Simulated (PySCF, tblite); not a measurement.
# C5H11GeN: geometry, infrared bands and NMR shifts

Aim: predict the infrared bands and NMR shifts of C5H11GeN (`C=C[C@@H]1C[NH][GeH2][CH2]1`).

Computed with tblite 0.8.0 and PySCF 2.14.0, with density-fitted response routines of our own, on a single molecule in the gas phase. Atoms are numbered from 0 throughout.

### Step 1. The starting structure

18 atoms, charge 0, multiplicity 1; geometry from: force field or distance geometry start.

Bonds of the start (Å): C0–C1 1.35, C1–C2 1.46, C2–C3 1.49, C3–N4 1.45, N4–Ge5 1.89, Ge5–C6 1.95, C6–C2 1.51, C0–H7 1.10, C0–H8 1.08, C1–H9 1.09, C2–H10 1.12, C3–H11 1.12, C3–H12 1.11, N4–H13 1.05, Ge5–H14 1.54, Ge5–H15 1.54, C6–H16 1.11, C6–H17 1.11.

### Step 2. Relaxing the molecule with GFN2-xTB

The job: settings as JSON, then the geometry in Å.

```
{"job": {"kind": "relax", "xc": "GFN2-xTB", "basis": "xTB"}, "charge": 0, "multiplicity": 1}
C      2.609600    -0.769400    -0.278600
C      1.501400    -0.237700     0.278000
C      0.244800    -0.343500    -0.467000
C     -0.349900     0.946500    -0.930800
N     -0.815900     1.709900     0.213400
Ge    -1.785900     0.361100     1.104400
C     -0.771800    -1.117500     0.344200
H      3.570000    -0.713900     0.248700
H      2.498500    -1.229300    -1.244800
H      1.582500     0.224400     1.264800
H      0.434300    -0.979100    -1.368800
H     -1.150700     0.811200    -1.699100
H      0.476500     1.534300    -1.385900
H     -1.476600     2.421700    -0.172600
H     -1.600200     0.533900     2.626500
H     -3.256600     0.287900     0.662200
H     -0.285600    -1.738300     1.126800
H     -1.433300    -1.696100    -0.332900
```

On the command line:

```sh
$ OMP_NUM_THREADS=1 python probes_run.py task.json out
```

This one command runs all jobs of the session in turn.

Output:

```text
step      E/eV     max force
  0    -574.13580    2.468
  1    -574.33374    1.894
  2    -574.41288    0.830
  3    -574.48149    0.554
  4    -574.53580    0.421
  5    -574.55966    0.402
  6    -574.59711    0.447
  7    -574.62494    0.424
  8    -574.64594    0.267
  9    -574.65862    0.232
 10    -574.66886    0.197
 11    -574.67775    0.227
 12    -574.68674    0.244
 13    -574.69452    0.188
 14    -574.69998    0.143
 15    -574.70367    0.136
 16    -574.70658    0.137
 17    -574.70891    0.111
 18    -574.71084    0.110
 19    -574.71261    0.096
 20    -574.71441    0.105
 21    -574.71608    0.099
 22    -574.71741    0.087
 23    -574.71854    0.083
 24    -574.71970    0.103
 25    -574.72090    0.104
 26    -574.72191    0.071
 27    -574.72264    0.056
 28    -574.72319    0.072
 29    -574.72367    0.075
 30    -574.72409    0.055
 31    -574.72453    0.061
 32    -574.72510    0.066
 33    -574.72582    0.073
 34    -574.72660    0.071
 35    -574.72736    0.062
 36    -574.72811    0.067
 37    -574.72889    0.088
 38    -574.72975    0.095
 39    -574.73066    0.081
 40    -574.73171    0.071
 41    -574.73296    0.084
 42    -574.73435    0.095
 43    -574.73567    0.101
 44    -574.73700    0.096
 45    -574.73857    0.093
 46    -574.74051    0.102
 47    -574.74238    0.094
 48    -574.74364    0.074
 49    -574.74444    0.073
 50    -574.74498    0.070
 51    -574.74543    0.056
 52    -574.74587    0.049
 53    -574.74626    0.046
 54    -574.74667    0.051
 55    -574.74713    0.050
 56    -574.74755    0.049
 57    -574.74789    0.041
 58    -574.74820    0.047
 59    -574.74858    0.056
 60    -574.74899    0.049
 61    -574.74930    0.035
 62    -574.74951    0.039
 63    -574.74970    0.035
 64    -574.74993    0.039
 65    -574.75017    0.031
 66    -574.75034    0.025
 67    -574.75045    0.025
 68    -574.75056    0.024
 69    -574.75069    0.023
 70    -574.75081    0.018
 71    -574.75088    0.017
 72    -574.75092    0.014
 73    -574.75095    0.015
 74    -574.75099    0.013
 75    -574.75104    0.016
 76    -574.75109    0.018
 77    -574.75113    0.013
 78    -574.75117    0.013
 79    -574.75122    0.013
 80    -574.75126    0.013
 81    -574.75129    0.011
 82    -574.75132    0.012
 83    -574.75134    0.011
 84    -574.75136    0.015
 85    -574.75139    0.016
 86    -574.75142    0.011
 87    -574.75143    0.009
```

Step by step: (not every step is listed)

| step | energy from step 0 (eV) | largest force (eV/Å) |
| --- | --- | --- |
| 0 | 0.0000 | 2.4677 |
| 1 | -0.1979 | 1.8937 |
| 2 | -0.2771 | 0.8300 |
| 3 | -0.3457 | 0.5540 |
| 4 | -0.4000 | 0.4206 |
| 5 | -0.4239 | 0.4021 |
| 6 | -0.4613 | 0.4471 |
| 7 | -0.4891 | 0.4239 |
| 8 | -0.5101 | 0.2672 |
| 15 | -0.5679 | 0.1360 |
| 22 | -0.5816 | 0.0870 |
| 29 | -0.5879 | 0.0749 |
| 36 | -0.5923 | 0.0674 |
| 43 | -0.5999 | 0.1014 |
| 50 | -0.6092 | 0.0700 |
| 57 | -0.6121 | 0.0413 |
| 64 | -0.6141 | 0.0391 |
| 71 | -0.6151 | 0.0169 |
| 78 | -0.6154 | 0.0130 |
| 82 | -0.6155 | 0.0115 |
| 83 | -0.6155 | 0.0107 |
| 84 | -0.6156 | 0.0151 |
| 85 | -0.6156 | 0.0163 |
| 86 | -0.6156 | 0.0112 |
| 87 | -0.6156 | 0.0085 |

Distances of close pairs at the start and the end, largest changes first:

| bond | before (Å) | after (Å) | change (Å) |
| --- | --- | --- | --- |
| N4–Ge5 | 1.885 | 1.822 | -0.064 |
| C2–C3 | 1.494 | 1.536 | +0.041 |
| N4–H13 | 1.045 | 1.008 | -0.037 |
| Ge5–H14 | 1.543 | 1.507 | -0.036 |
| C1–C2 | 1.465 | 1.496 | +0.031 |
| C0–C1 | 1.349 | 1.319 | -0.031 |
| Ge5–C6 | 1.947 | 1.976 | +0.029 |
| C2–H10 | 1.119 | 1.095 | -0.025 |

The next job starts from the end point, and lists it.

### Step 3. Vibrational analysis with GFN2-xTB

The job: settings as JSON, then the geometry in Å.

```
{"job": {"kind": "ir", "xc": "GFN2-xTB", "basis": "xTB"}, "charge": 0, "multiplicity": 1}
C      2.629099    -0.704612    -0.087081
C      1.433300    -0.234654     0.208982
C      0.207524    -0.435215    -0.624288
C     -0.352601     0.926902    -1.058799
N     -0.929625     1.567111     0.115852
Ge    -1.693431     0.338702     1.223189
C     -0.867761    -1.143074     0.209645
H      3.483716    -0.535828     0.546186
H      2.805966    -1.283597    -0.979952
H      1.268461     0.343507     1.110311
H      0.461602    -1.020126    -1.514214
H     -1.088430     0.773225    -1.861577
H      0.453736     1.552143    -1.457084
H     -1.362163     2.450912    -0.104212
H     -1.208026     0.615293     2.623246
H     -3.208996     0.331020     1.269442
H     -0.429145    -1.934931     0.814196
H     -1.611984    -1.600460    -0.445500
```

Output:

```text
mode    cm-1     km/mol
  1      64.0      0.05
  2      89.8      0.16
  3     166.4      1.19
  4     279.9      3.62
  5     314.7      2.61
  6     322.7     12.32
  7     383.2     43.21
  8     423.4     16.76
  9     448.4    102.51
 10     534.8     43.18
 11     569.3     43.45
 12     625.8    132.43
 13     656.4     24.12
 14     683.8     25.16
 15     737.0     47.76
 16     780.9     71.22
 17     848.4    241.99
 18     873.0     13.93
 19     895.7     11.62
 20     953.0      2.30
 21     974.7      2.65
 22    1014.7     18.45
 23    1040.1      0.07
 24    1045.8     25.22
 25    1121.4     17.69
 26    1140.7     22.42
 27    1164.2     31.54
 28    1206.9     15.71
 29    1228.3      0.47
 30    1257.6      4.33
 31    1278.4      4.32
 32    1316.8      3.56
 33    1342.3      7.59
 34    1422.0      0.92
 35    1456.1      1.36
 36    1500.5      3.01
 37    1720.8     10.46
 38    1866.5    403.97
 39    1948.7    475.09
 40    2843.4     92.14
 41    2926.5     33.84
 42    2932.6     90.83
 43    2952.4     64.08
 44    2993.0     29.42
 45    3037.7     33.99
 46    3089.3     32.42
 47    3118.1     50.05
 48    3439.9      4.89
```

Which atoms move in the most intense modes:

| cm⁻¹ | km/mol | atoms |
| --- | --- | --- |
| 448 | 102.5 | H13 34 %, N4 26 %, Ge5 15 % |
| 626 | 132.4 | H14 58 %, H15 24 % |
| 781 | 71.2 | H16 30 %, C6 28 %, H17 18 % |
| 848 | 242.0 | H14 46 %, H15 43 % |
| 1866 | 404.0 | H15 93 % |
| 1949 | 475.1 | H14 93 % |
| 2843 | 92.1 | H11 89 % |
| 2933 | 90.8 | H10 59 %, H12 29 % |

### Step 4. Nuclear shieldings: PBE0/pcSseg-1

Same as in step 3 but for these lines:

```diff
@@ -1,2 +1,2 @@
-{"job": {"kind": "ir", "xc": "GFN2-xTB", "basis": "xTB"}, "charge": 0, "multiplicity": 1}
+{"job": {"kind": "nmr", "xc": "PBE0", "basis": "pcSseg-1"}, "charge": 0, "multiplicity": 1}
 C      2.629099    -0.704612    -0.087081
```

Method: GIAO PBE0/pcSseg-1 NMR shielding, non-relativistic, gas phase.

Output:

```text
coarse grid: 65632 points
cycle   1  E = -2327.9674519124  dE =  1.642e-01  |g| = 9.576e-01  |ddm| = 3.888e+00
cycle   2  E = -2327.9043854677  dE =  6.307e-02  |g| = 1.066e+00  |ddm| = 1.217e+00
cycle   3  E = -2328.0571909066  dE = -1.528e-01  |g| = 1.561e-01  |ddm| = 8.399e-01
cycle   4  E = -2328.0617414437  dE = -4.551e-03  |g| = 6.537e-02  |ddm| = 1.771e-01
cycle   5  E = -2328.0625655753  dE = -8.241e-04  |g| = 1.163e-02  |ddm| = 6.049e-02
cycle   6  E = -2328.0625951221  dE = -2.955e-05  |g| = 4.631e-03  |ddm| = 1.257e-02
cycle   7  E = -2328.0626000082  dE = -4.886e-06  |g| = 9.056e-04  |ddm| = 4.365e-03
final grid: 139168 points
cycle   8  E = -2328.0625916396  dE =  8.769e-08  |g| = 1.281e-03  |ddm| = 3.469e-03
cycle   9  E = -2328.0625910356  dE =  6.039e-07  |g| = 2.039e-03  |ddm| = 2.867e-03
cycle  10  E = -2328.0625920315  dE = -9.958e-07  |g| = 1.677e-04  |ddm| = 1.732e-03
cycle  11  E = -2328.0625920382  dE = -6.769e-09  |g| = 3.212e-05  |ddm| = 1.808e-04
cycle  12  E = -2328.0625920384  dE = -1.828e-10  |g| = 6.742e-06  |ddm| = 2.746e-05
converged SCF energy = -2328.0625920384

GIAO shielding tensors (ppm)
atom      isotropic    diamagn.    paramagn.     s11        s22        s33       span
  0 C       70.126     252.522    -182.395    -37.301     89.812    157.868    195.168
  1 C       34.107     257.132    -223.025    -96.694     39.006    160.009    256.703
  2 C      138.590     245.549    -106.959    130.111    136.390    149.269     19.158
  3 C      128.967     244.788    -115.821    107.494    130.195    149.213     41.719
  4 N      252.725     322.420     -69.695    199.944    243.605    314.626    114.682
  5 Ge    1394.571    2755.741   -1361.169   1304.736   1337.636   1541.343    236.607
  6 C      167.491     249.158     -81.666    151.171    159.428    191.875     40.705
  7 H       26.547      29.133      -2.587     23.505     24.991     31.144      7.639
  8 H       26.408      31.043      -4.636     22.639     25.389     31.195      8.556
  9 H       25.065      32.115      -7.050     20.045     22.676     32.475     12.430
 10 H       29.038      33.036      -3.997     25.455     26.673     34.987      9.532
 11 H       28.497      30.930      -2.433     22.779     26.738     35.973     13.194
 12 H       28.385      30.261      -1.876     23.579     26.911     34.666     11.087
 13 H       31.954      31.526       0.428     21.254     29.068     45.540     24.287
 14 H       26.781      28.825      -2.045     19.755     21.400     39.186     19.431
 15 H       26.749      28.464      -1.715     20.041     20.997     39.210     19.169
 16 H       30.538      30.370       0.168     25.880     28.121     37.613     11.733
 17 H       30.326      30.591      -0.264     24.475     27.699     38.805     14.331
```

It took 76 s on 1 thread of Arm Neoverse N1, shared host; peak memory 1 GiB.

Shifts follow as δ = σ(reference) − σ, with reference shieldings (ppm) from runs at the same level and on the same kind of geometry: ¹H TMS 31.72, ¹³C TMS 186.9, ¹⁵N NH3 267.7, ⁷³Ge GeMe4 1331. The references are single molecules in the gas phase, so shifts against H2O, NH3, PH3, H3PO4 or CFCl3 are not on the usual liquid scales and can be off by tens of ppm.

| atoms | environment | σ (ppm) | δ (ppm) |
| --- | --- | --- | --- |
| C1 | alkene CH | 34.1 | 152.8 |
| C0 | terminal =CH2 carbon | 70.1 | 116.8 |
| C3 | sp3 CH2 bonded to N | 129.0 | 58.0 |
| C2 | allylic sp3 CH | 138.6 | 48.3 |
| C6 | sp3 CH2 bonded to Ge | 167.5 | 19.4 |
| H9 | hydrogen on an alkene CH | 25.07 | 6.65 |
| H8 | hydrogen on a terminal =CH2 carbon | 26.41 | 5.31 |
| H7 | hydrogen on a terminal =CH2 carbon | 26.55 | 5.17 |
| H15 | hydrogen on a germanium bonded to C, N, in a 5-membered ring | 26.75 | 4.97 |
| H14 | hydrogen on a germanium bonded to C, N, in a 5-membered ring | 26.78 | 4.94 |
| H12 | hydrogen on an sp3 CH2 bonded to N | 28.39 | 3.33 |
| H11 | hydrogen on an sp3 CH2 bonded to N | 28.50 | 3.22 |
| H10 | hydrogen on an allylic sp3 CH | 29.04 | 2.68 |
| H17 | hydrogen on an sp3 CH2 bonded to Ge | 30.33 | 1.39 |
| H16 | hydrogen on an sp3 CH2 bonded to Ge | 30.54 | 1.18 |
| H13 | hydrogen on a nitrogen bonded to C, Ge, in a 5-membered ring | 31.95 | -0.24 |
| N4 | nitrogen bonded to C, Ge, H, in a 5-membered ring | 252.7 | 15.0 |
| Ge5 | germanium bonded to C, N, 2 H, in a 5-membered ring | 1395 | -64 |

Charges from the same density, by scheme (e):

| atoms | Mulliken | IAO | Hirshfeld | ESP fit |
| --- | --- | --- | --- | --- |
| C0 | -0.13 | -0.33 | -0.11 | -0.51 |
| C1 | -0.14 | -0.13 | -0.04 | -0.05 |
| C2 | -0.35 | -0.11 | -0.03 | 0.16 |
| C3 | 0.09 | -0.14 | -0.03 | -0.07 |
| N4 | -0.72 | -0.66 | -0.26 | -0.72 |
| Ge5 | 0.56 | 0.73 | 0.37 | 0.51 |
| C6 | -0.38 | -0.50 | -0.15 | -0.41 |

Mayer bond orders: C0–C1 2.00, C1–C2 0.95, C2–C3 1.00, C3–N4 0.95, N4–Ge5 0.89, Ge5–C6 0.96, C6–C2 0.99.

Ring of atoms C2, C3, N4, Ge5, C6: NICS(0) -6.7, NICS(1) -3.0, NICS(1)zz -4.9 ppm (means of both faces).

The fields below are evaluated on a grid from the run's orbitals.

Frontier orbitals at PBE0/pcSseg-1, with the share of their density that lies nearest to each atom:

| orbital | energy (eV) | lies on |
| --- | --- | --- |
| HOMO | -6.37 | N4 61 %; H11 9 %; H13 7 % |
| LUMO | 0.49 | C0, C1 about 25 % each; H7, H8, H9 about 8 % each |

ELF in a plane through or near 4 of the atoms.

Ten even steps from '0' (0.00) to '9' (1.00):
```
0000000000000000000000000000
0000000000000000000000000000
0000000000000000000000000000
0000000000000000000000000000
0000000000000000000000000000
0000000123100000122111210000
0000012356520012421258982000
0000024568642014235179996000
0000146569754013172369997000
0000146428416301213158994000
0000036458547301575322440000
0000013567531247677410000000
0000001344101448777510000000
0000000120018975557510000000
0000000000089993013300000000
0000000000089992000000000000
0000000000016730000000000000
0000000000000000000000000000
0000000000000000000000000000
0000000000000000000000000000
```
The map spans 11.9 Å across and 9.5 Å up, centred on the molecule. Atoms in the plane (x, y in Å): C0 (-2.7, 0.3), C1 (-1.4, 0.2), Ge5 (1.9, 0.8), H12 (-0.2, -2.1).

log10 of the density (e/Å³) in the same plane.

Values, 10 rows by 14 columns:
```
-4.0 -4.0 -4.0 -4.0 -4.0 -4.0 -4.0 -4.0 -4.0 -4.0 -4.0 -4.0 -4.0 -4.0
-4.0 -4.0 -4.0 -4.0 -4.0 -4.0 -4.0 -3.5 -3.2 -3.2 -3.5 -4.0 -4.0 -4.0
-4.0 -4.0 -3.7 -3.0 -2.7 -2.7 -2.6 -2.1 -1.9 -1.8 -2.1 -2.5 -3.3 -4.0
-4.0 -3.5 -2.3 -1.5 -1.2 -1.3 -1.5 -1.3 -0.7 -0.3 -0.7 -1.2 -2.3 -3.5
-4.0 -3.0 -1.5 -0.3  0.0  0.0 -0.4 -1.0 -0.1  2.0 -0.2 -0.7 -2.0 -3.3
-4.0 -3.0 -1.6 -0.3  0.1  0.2 -0.1 -0.8 -0.1 -0.2 -0.9 -1.6 -2.5 -3.7
-4.0 -3.7 -2.4 -1.6 -1.3 -1.3 -0.8  0.0  0.3 -0.2 -1.4 -2.7 -3.6 -4.0
-4.0 -4.0 -3.9 -3.1 -2.7 -2.0 -0.5 -0.3 -1.0 -1.2 -2.1 -3.7 -4.0 -4.0
-4.0 -4.0 -4.0 -4.0 -4.0 -3.0 -1.9 -1.8 -2.4 -3.0 -3.8 -4.0 -4.0 -4.0
-4.0 -4.0 -4.0 -4.0 -4.0 -4.0 -3.7 -3.6 -4.0 -4.0 -4.0 -4.0 -4.0 -4.0
```
The map spans 11.9 Å across and 9.5 Å up, centred on the molecule. Atoms in the plane (x, y in Å): C0 (-2.7, 0.3), C1 (-1.4, 0.2), Ge5 (1.9, 0.8), H12 (-0.2, -2.1).

On the surface of density 0.002 e/bohr³ the electrostatic potential runs from -1.31 V near N4 to 1.17 V near H13.

### Step 5. What came out

| quantity | value |
| --- | --- |
| strongest single infrared mode (GFN2-xTB) | 1949 cm⁻¹, 475 km/mol |
| zero-point energy (GFN2-xTB) | 90.1 kcal/mol |
| ¹³C shifts against TMS (PBE0/pcSseg-1) | 152.8, 116.8, 58.0, 48.3, 19.4 ppm |
| ¹H shifts against TMS (PBE0/pcSseg-1) | 6.65, 5.31, 5.17, 4.97, 4.94, 3.33, 3.22, 2.68, 1.39, 1.18, -0.24 ppm |
| ¹⁵N shifts against NH3 (PBE0/pcSseg-1) | 15.0 ppm |
| ⁷³Ge shifts against GeMe4 (PBE0/pcSseg-1) | -64 ppm |
| surface potential, least and greatest | -1.31 V and 1.17 V |

**Reading.** Relaxing lowered the energy by 0.616 eV in 87 steps; the close pair that moved most is N4–Ge5, from 1.885 to 1.822 Å. All 48 modes are real, so the xTB geometry is a minimum. The strongest single mode, at 1949 cm⁻¹, moves mainly H14. Unscaled tight-binding wavenumbers are off by several per cent, some by more. Its intensities can rank the bands wrongly. C1 (alkene CH) lies farthest downfield among carbon, at 152.8 ppm; as expected for a trigonal carbon in a double bond. The most deshielded hydrogen is H9 (hydrogen on an alkene CH), at 6.65 ppm: attached to an sp2 carbon and in the plane of the double bond. At PBE0/pcSseg-1: The widest tensor belongs to C1: span 257 ppm, with a paramagnetic part of -223 ppm. Spin-orbit coupling is left out, which matters for shieldings and couplings at and beside the heavy atoms.
